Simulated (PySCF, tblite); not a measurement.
# C₅H₁₀F₂GeO: geometry, infrared bands and NMR shifts

Aim: predict the infrared bands and NMR shifts of C₅H₁₀F₂GeO (`F[C@@H]1CC([O][GeH3])C[C@H]1F`).

Programs: tblite 0.8.0 and PySCF 2.14.0, with density-fitted response routines of our own. Each step states its level of theory. These are calculated values for one molecule in the gas phase, unless marked as measured. Atoms count from 0, in the outputs and in this text.

## (1) Starting geometry

19 atoms, charge 0, multiplicity 1; geometry from: force field or distance geometry start.

Bonds of the start (Å): F0–C1 1.37, C1–C2 1.53, C2–C3 1.52, C3–O4 1.39, O4–Ge5 1.80, C3–C6 1.51, C6–C7 1.51, C7–F8 1.36, C7–C1 1.51, C1–H9 1.08, C2–H10 1.10, C2–H11 1.11, C3–H12 1.08, Ge5–H13 1.55, Ge5–H14 1.57, Ge5–H15 1.56, C6–H16 1.10, C6–H17 1.10, C7–H18 1.11.

## (2) Geometry optimisation with GFN2-xTB

Job settings and geometry (Å):

```
{"job": {"kind": "relax", "xc": "GFN2-xTB", "basis": "xTB"}, "charge": 0, "multiplicity": 1}
F     -2.647300    -1.341700    -1.054500
C     -1.701000    -0.353200    -1.015300
C     -0.308700    -0.989900    -1.006100
C      0.397400    -0.099500     0.008400
O      1.606300    -0.660800     0.418500
Ge     2.849400     0.574900     0.008800
C     -0.648800    -0.056300     1.090400
C     -1.851200     0.393600     0.289200
F     -1.813600     1.744600     0.144700
H     -1.838900     0.349700    -1.828100
H      0.165700    -0.880900    -1.994600
H     -0.336500    -2.034300    -0.640000
H      0.589800     0.888700    -0.394100
H      3.526100     0.263500    -1.355700
H      2.117300     1.957100    -0.154400
H      3.873300     0.659200     1.188500
H     -0.833000    -1.072400     1.482400
H     -0.419300     0.604500     1.941200
H     -2.736800     0.062600     0.878400
```

The run is started by

```sh
> OMP_NUM_THREADS=1 python probes_run.py task.json out
```

This one command runs all jobs of the session in turn.

The log of the run:

```text
step      E/eV     max force
  0    -850.81921    2.021
  1    -851.00059    1.083
  2    -851.16273    0.736
  3    -851.24516    0.727
  4    -851.29728    0.542
  5    -851.32313    0.361
  6    -851.34490    0.384
  7    -851.36945    0.430
  8    -851.38711    0.317
  9    -851.39843    0.242
 10    -851.40685    0.250
 11    -851.41586    0.278
 12    -851.42612    0.297
 13    -851.43607    0.208
 14    -851.44456    0.208
 15    -851.45197    0.229
 16    -851.45893    0.247
 17    -851.46570    0.211
 18    -851.47299    0.210
 19    -851.48204    0.231
 20    -851.49337    0.342
 21    -851.50546    0.336
 22    -851.51619    0.249
 23    -851.52484    0.224
 24    -851.53153    0.186
 25    -851.53782    0.229
 26    -851.54534    0.213
 27    -851.55435    0.248
 28    -851.56315    0.230
 29    -851.56945    0.190
 30    -851.57320    0.124
 31    -851.57623    0.130
 32    -851.58000    0.158
 33    -851.58428    0.222
 34    -851.58776    0.180
 35    -851.59074    0.219
 36    -851.59342    0.158
 37    -851.59833    0.169
 38    -851.60084    0.177
 39    -851.60379    0.117
 40    -851.60544    0.096
 41    -851.60714    0.118
 42    -851.60898    0.151
 43    -851.61125    0.142
 44    -851.61330    0.102
 45    -851.61485    0.069
 46    -851.61597    0.076
 47    -851.61680    0.074
 48    -851.61744    0.062
 49    -851.61797    0.055
 50    -851.61843    0.057
 51    -851.61888    0.066
 52    -851.61932    0.057
 53    -851.61974    0.051
 54    -851.62004    0.041
 55    -851.62022    0.027
 56    -851.62038    0.026
 57    -851.62056    0.034
 58    -851.62077    0.046
 59    -851.62100    0.041
 60    -851.62123    0.032
 61    -851.62144    0.039
 62    -851.62169    0.044
 63    -851.62205    0.060
 64    -851.62256    0.064
 65    -851.62320    0.054
 66    -851.62390    0.065
 67    -851.62464    0.066
 68    -851.62544    0.066
 69    -851.62621    0.061
 70    -851.62690    0.068
 71    -851.62763    0.071
 72    -851.62854    0.104
 73    -851.62964    0.106
 74    -851.63068    0.069
 75    -851.63151    0.072
 76    -851.63227    0.068
 77    -851.63320    0.091
 78    -851.63425    0.090
 79    -851.63506    0.055
 80    -851.63545    0.058
 81    -851.63580    0.042
 82    -851.63602    0.036
 83    -851.63629    0.027
 84    -851.63641    0.022
 85    -851.63656    0.023
 86    -851.63669    0.023
 87    -851.63680    0.019
 88    -851.63687    0.019
 89    -851.63691    0.016
 90    -851.63696    0.014
 91    -851.63701    0.017
 92    -851.63708    0.019
 93    -851.63715    0.021
 94    -851.63724    0.023
 95    -851.63732    0.020
 96    -851.63740    0.015
 97    -851.63746    0.016
 98    -851.63751    0.019
 99    -851.63758    0.022
100    -851.63768    0.022
101    -851.63782    0.021
102    -851.63796    0.024
103    -851.63809    0.024
104    -851.63822    0.024
105    -851.63840    0.028
106    -851.63876    0.037
107    -851.63950    0.056
108    -851.64063    0.076
109    -851.64168    0.087
110    -851.64156    0.175
111    -851.64306    0.094
112    -851.64455    0.053
113    -851.64522    0.065
114    -851.64616    0.097
115    -851.64677    0.051
116    -851.64734    0.048
117    -851.64795    0.040
118    -851.64844    0.032
119    -851.64863    0.031
120    -851.64874    0.023
121    -851.64884    0.023
122    -851.64892    0.022
123    -851.64900    0.019
124    -851.64907    0.021
125    -851.64917    0.020
126    -851.64926    0.017
127    -851.64932    0.014
128    -851.64937    0.014
129    -851.64942    0.013
130    -851.64945    0.012
131    -851.64948    0.011
132    -851.64951    0.011
133    -851.64953    0.013
134    -851.64956    0.011
135    -851.64959    0.011
136    -851.64961    0.011
137    -851.64963    0.013
138    -851.64965    0.015
139    -851.64969    0.016
140    -851.64974    0.017
141    -851.64980    0.019
142    -851.64989    0.028
143    -851.65000    0.035
144    -851.65015    0.036
145    -851.65033    0.033
146    -851.65054    0.031
147    -851.65073    0.031
148    -851.65083    0.027
149    -851.65094    0.020
150    -851.65103    0.014
151    -851.65111    0.014
152    -851.65117    0.014
153    -851.65122    0.012
154    -851.65125    0.009
```

Along the way: (not every step is listed)

```
step  energy from step 0 (eV)  largest force (eV/Å)
   0                   0.0000                2.0211
   1                  -0.1814                1.0829
   2                  -0.3435                0.7360
   3                  -0.4260                0.7269
   4                  -0.4781                0.5423
   5                  -0.5039                0.3614
   6                  -0.5257                0.3839
   7                  -0.5502                0.4295
   8                  -0.5679                0.3173
  22                  -0.6970                0.2494
  36                  -0.7742                0.1585
  50                  -0.7992                0.0575
  64                  -0.8034                0.0636
  78                  -0.8150                0.0896
  92                  -0.8179                0.0192
 106                  -0.8196                0.0374
 120                  -0.8295                0.0231
 134                  -0.8303                0.0114
 148                  -0.8316                0.0275
 149                  -0.8317                0.0199
 150                  -0.8318                0.0137
 151                  -0.8319                0.0136
 152                  -0.8320                0.0143
 153                  -0.8320                0.0122
 154                  -0.8320                0.0093
```

Close pairs (by a distance rule), those that changed most:

```
   bond  before (Å)  after (Å)  change (Å)
Ge5–H15       1.564      1.486      -0.079
Ge5–H14       1.573      1.503      -0.069
Ge5–H13       1.555      1.503      -0.051
 O4–Ge5       1.800      1.749      -0.051
  C1–C7       1.511      1.541      +0.031
  C3–C6       1.506      1.534      +0.028
  C7–F8       1.359      1.380      +0.021
 C7–H18       1.114      1.094      -0.020
```

The next job starts from the end point, and lists it.

## (3) Infrared spectrum with GFN2-xTB

Job settings and geometry (Å):

```
{"job": {"kind": "ir", "xc": "GFN2-xTB", "basis": "xTB"}, "charge": 0, "multiplicity": 1}
F     -2.124642    -1.773152    -1.189604
C     -1.652603    -0.490704    -1.022780
C     -0.124173    -0.472216    -1.015887
C      0.267931     0.441075     0.154333
O      1.523421     0.154921     0.701207
Ge     3.073527     0.229737    -0.105630
C     -0.838398     0.182288     1.184391
C     -2.101779     0.062418     0.343985
F     -2.662778     1.309427     0.156524
H     -2.091445     0.104853    -1.830293
H      0.301553    -0.132663    -1.959773
H      0.238084    -1.480965    -0.806150
H      0.223368     1.489964    -0.169835
H      3.148725    -0.809671    -1.188826
H      3.275623     1.596489    -0.697916
H      3.964709    -0.063832     1.046268
H     -0.630943    -0.758830     1.692735
H     -0.918414     0.979184     1.920511
H     -2.881570    -0.559073     0.794443
```

The log of the run:

```text
mode    cm-1     km/mol
  1      30.8      0.35
  2      50.6      4.59
  3      73.4      1.27
  4     116.1      1.42
  5     146.3      2.81
  6     243.0      4.11
  7     290.1     14.59
  8     326.5      4.65
  9     403.9     15.81
 10     439.5      7.51
 11     484.9      6.64
 12     526.7      5.29
 13     571.9     98.72
 14     609.3     86.36
 15     619.8    112.89
 16     683.2     89.81
 17     754.1    223.59
 18     793.4    155.99
 19     830.2    157.10
 20     857.5      7.62
 21     901.9     11.60
 22     940.1     10.31
 23     950.9     12.68
 24    1015.6     25.65
 25    1025.9     46.37
 26    1076.1     59.82
 27    1105.5     28.79
 28    1113.2     73.31
 29    1123.1     75.94
 30    1145.9      3.79
 31    1178.8      2.00
 32    1217.1     13.93
 33    1242.0      9.67
 34    1250.6      0.15
 35    1270.3      3.19
 36    1291.6     10.95
 37    1302.5      6.62
 38    1313.8     11.11
 39    1336.0     51.66
 40    1451.6      7.54
 41    1462.0      1.47
 42    1935.5    113.56
 43    1992.0    506.94
 44    2115.6    362.42
 45    2872.1     50.50
 46    2945.3     12.18
 47    2955.4     18.97
 48    2985.9     16.21
 49    2995.8     28.96
 50    3012.8     18.05
 51    3031.3     11.22
```

Which atoms move in the most intense modes:

```
cm⁻¹  km/mol                                  atoms
 572    98.7                     H14 43 %, H13 35 %
 620   112.9  H15 40 %, O4 19 %, H13 17 %, H14 12 %
 754   223.6           H15 40 %, H14 30 %, H13 22 %
 793   156.0           H15 58 %, H13 22 %, H14 18 %
 830   157.1                     H13 50 %, H14 45 %
1936   113.6                     H14 48 %, H13 46 %
1992   506.9                     H13 50 %, H14 48 %
2116   362.4                               H15 93 %
```

## (4) NMR shieldings: PBE0/pcSseg-1

Settings changed since step 3:

```diff
@@ -1,2 +1,2 @@
-{"job": {"kind": "ir", "xc": "GFN2-xTB", "basis": "xTB"}, "charge": 0, "multiplicity": 1}
+{"job": {"kind": "nmr", "xc": "PBE0", "basis": "pcSseg-1"}, "charge": 0, "multiplicity": 1}
 F     -2.124642    -1.773152    -1.189604
```

Method: GIAO PBE0/pcSseg-1 NMR shielding, non-relativistic, gas phase.

The log of the run:

```text
coarse grid: 73816 points
cycle   1  E = -2547.2431270315  dE =  5.643e-01  |g| = 1.245e+00  |ddm| = 3.928e+00
cycle   2  E = -2546.9565573022  dE =  2.866e-01  |g| = 1.761e+00  |ddm| = 2.093e+00
cycle   3  E = -2547.4122316344  dE = -4.557e-01  |g| = 2.825e-01  |ddm| = 1.598e+00
cycle   4  E = -2547.4254725928  dE = -1.324e-02  |g| = 8.249e-02  |ddm| = 2.664e-01
cycle   5  E = -2547.4263799905  dE = -9.074e-04  |g| = 1.784e-02  |ddm| = 6.754e-02
cycle   6  E = -2547.4264229525  dE = -4.296e-05  |g| = 6.681e-03  |ddm| = 1.422e-02
cycle   7  E = -2547.4264295290  dE = -6.577e-06  |g| = 7.096e-04  |ddm| = 4.592e-03
final grid: 157216 points
cycle   8  E = -2547.4264843398  dE = -3.929e-08  |g| = 8.967e-04  |ddm| = 2.589e-03
cycle   9  E = -2547.4264842157  dE =  1.240e-07  |g| = 1.245e-03  |ddm| = 1.645e-03
cycle  10  E = -2547.4264844894  dE = -2.736e-07  |g| = 9.221e-05  |ddm| = 9.338e-04
cycle  11  E = -2547.4264844909  dE = -1.512e-09  |g| = 2.324e-05  |ddm| = 8.656e-05
cycle  12  E = -2547.4264844910  dE = -7.822e-11  |g| = 4.989e-06  |ddm| = 2.073e-05
converged SCF energy = -2547.4264844910

GIAO shielding tensors (ppm)
atom      isotropic    diamagn.    paramagn.     s11        s22        s33       span
  0 F      376.880     471.019     -94.139    339.607    368.694    422.341     82.734
  1 C       85.245     244.280    -159.035     56.979     76.429    122.326     65.347
  2 C      141.943     251.961    -110.018    111.222    149.135    165.472     54.251
  3 C      107.598     243.790    -136.192     65.395    104.015    153.385     87.990
  4 O      306.947     402.881     -95.934    250.650    321.360    348.830     98.180
  5 Ge    1414.383    2755.939   -1341.556   1294.738   1312.376   1636.035    341.297
  6 C      141.310     247.922    -106.613    122.832    136.825    164.273     41.441
  7 C       85.281     246.485    -161.203     62.145     74.693    119.007     56.862
  8 F      376.076     473.801     -97.725    301.943    390.849    435.435    133.493
  9 H       26.392      29.177      -2.785     23.790     26.711     28.674      4.884
 10 H       29.004      31.787      -2.782     24.664     29.465     32.884      8.221
 11 H       29.930      31.990      -2.060     25.845     31.030     32.916      7.071
 12 H       27.268      32.062      -4.793     23.403     28.312     30.090      6.688
 13 H       26.741      28.781      -2.041     19.577     23.701     36.944     17.367
 14 H       26.825      28.552      -1.728     20.306     22.522     37.646     17.340
 15 H       27.059      28.517      -1.458     19.695     22.764     38.716     19.020
 16 H       29.762      31.136      -1.374     26.435     29.185     33.668      7.233
 17 H       29.266      30.016      -0.750     25.594     27.669     34.537      8.943
 18 H       26.469      29.143      -2.674     23.068     27.183     29.155      6.087
```

It took 96 s on 1 thread of Arm Neoverse N1, shared host; peak memory 0.96 GiB.

Shifts follow as δ = σ(reference) − σ, with reference shieldings (ppm) from runs at the same level and on the same kind of geometry: 1H TMS 31.72, 13C TMS 186.9, 19F CFCl3 170.9, 17O H2O 336.1, 73Ge GeMe4 1331. The references are single molecules in the gas phase, so shifts against H2O, NH3, PH3, H3PO4 or CFCl3 are not on the usual liquid scales and can be off by tens of ppm. Atoms listed in one row are averaged.

```
        atoms                          environment  σ (ppm)  δ (ppm)
           C1                   sp3 CH bonded to F     85.2    101.7
           C7                   sp3 CH bonded to F     85.3    101.6
           C3                   sp3 CH bonded to O    107.6     79.3
           C6                    sp3 CH2 in a ring    141.3     45.6
           C2                    sp3 CH2 in a ring    141.9     45.0
           H9    hydrogen on an sp3 CH bonded to F    26.39     5.33
          H18    hydrogen on an sp3 CH bonded to F    26.47     5.25
H13, H14, H15  hydrogen on a germanium bonded to O    26.87     4.84
          H12    hydrogen on an sp3 CH bonded to O    27.27     4.45
          H10     hydrogen on an sp3 CH2 in a ring    29.00     2.71
          H17     hydrogen on an sp3 CH2 in a ring    29.27     2.45
          H16     hydrogen on an sp3 CH2 in a ring    29.76     1.95
          H11     hydrogen on an sp3 CH2 in a ring    29.93     1.79
           F8            fluorine on an sp3 carbon    376.1   -205.1
           F0            fluorine on an sp3 carbon    376.9   -205.9
           O4               oxygen bonded to C, Ge    306.9     29.1
          Ge5           germanium bonded to O, 3 H     1414      -83
```

The run also stored atomic charges by several schemes (e):

```
atoms  Mulliken    IAO  Hirshfeld  ESP fit
   F0     -0.33  -0.33      -0.12    -0.27
   C1      0.21   0.16       0.06     0.16
   C2     -0.22  -0.31      -0.09    -0.25
   C3      0.08   0.10       0.04     0.52
   O4     -0.72  -0.62      -0.24    -0.54
  Ge5      0.53   0.73       0.39     0.46
   C6     -0.15  -0.29      -0.09    -0.43
   C7      0.14   0.16       0.06     0.28
   F8     -0.34  -0.33      -0.12    -0.29
```

Mayer bond orders: F0–C1 0.88, C1–C2 1.02, C2–C3 1.01, C3–O4 0.88, O4–Ge5 0.81, C3–C6 0.99, C6–C7 1.01, C7–F8 0.85, C7–C1 0.97.

Ring of atoms C1, C2, C3, C6, C7: NICS(0) -3.9, NICS(1) -3.5, NICS(1)zz -0.8 ppm (means of both faces).

## (5) Summary of results

```
                                                              quantity                                               value
                             strongest single infrared mode (GFN2-xTB)                               1992 cm⁻¹, 507 km/mol
                                          zero-point energy (GFN2-xTB)                                       86.4 kcal/mol
                                13C shifts against TMS (PBE0/pcSseg-1)                  101.7, 101.6, 79.3, 45.6, 45.0 ppm
1H shifts against TMS (PBE0/pcSseg-1, means over atoms taken as alike)  5.33, 5.25, 4.84, 4.45, 2.71, 2.45, 1.95, 1.79 ppm
                              19F shifts against CFCl3 (PBE0/pcSseg-1)                                  -205.1, -205.9 ppm
                                17O shifts against H2O (PBE0/pcSseg-1)                                            29.1 ppm
                             73Ge shifts against GeMe4 (PBE0/pcSseg-1)                                             -83 ppm
```

In words: Over 154 steps the energy fell by 0.832 eV; of the close pairs, Ge5–H15 changed most, 1.564 to 1.486 Å. All 51 modes are real, so the xTB geometry is a minimum. The strongest single mode, at 1992 cm⁻¹, moves mainly H13 and H14. GFN2-xTB is a fitted tight-binding method: band positions and strengths are rough. Its intensities can rank the bands wrongly. At PBE0/pcSseg-1: Shielding is most anisotropic at Ge5 (span 341 ppm, paramagnetic term -1342 ppm). Spin-orbit coupling is left out, which matters for shieldings and couplings at and beside the heavy atoms.
